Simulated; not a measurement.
# GaP: the cost of one run

Program: an electronic-structure code. Level of theory: DFT, HSE06, no spin polarisation, plane waves, PAW. These are calculated values, not measurements.

## Step 1: The system as given

It takes space group F-43m (No. 216, cubic). The conventional cell has a = 5.490 Å, b = 5.490 Å, c = 5.490 Å, α = 90.00°, β = 90.00°, γ = 90.00°. Ga (site symmetry -43m) has 4 P at 2.38 Å as nearest neighbours. P (site symmetry -43m) is surrounded by 4 Ga at 2.38 Å.

Coordinates:

```
Ga P
1.0
     0.00000    2.74514    2.74514
     2.74514    0.00000    2.74514
     2.74514    2.74514    0.00000
Ga P
1 1
Direct
  0.00000 0.00000 0.00000
  0.25000 0.25000 0.25000
```

## Step 2: The calculation

Input file input.yaml:

```yaml
crystal:
  lattice:
    - [0.0, 2.74514, 2.74514]
    - [2.74514, 0.0, 2.74514]
    - [2.74514, 2.74514, 0.0]
  atoms:
    - { symbol: Ga, position: [0.0, 0.0, 0.0] }
    - { symbol: P, position: [0.25, 0.25, 0.25] }
  symmetry: { tolerance: 0.0003 }
kpoints:
  mp_grid: { grid: [3, 3, 3], shift: [0, 0, 0] }
magnetization:
  spin_polarized: false
scf:
  occupations: { method: fermi_dirac }
hamiltonian:
  pseudopotentials: { kind: paw }
  xc: hse06
basis:
  ecutwfc: 420
  fft_grid_basis: typed
output:
  forces: true
  stress: true
  eigenvalues: true
  bader: true
  populations: true
  elf: true
  write_potential: true
  volumetric_format: npy
  dos:
    e_range: [-12, 8]
    de: 0.05
    projected: { site_lists: { Ga: [Ga], P: [P] } }
```

What time and memory should one allow on 2 threads of an Arm CPU, shared host?

About 13 s, with a peak of 0.41 GiB.
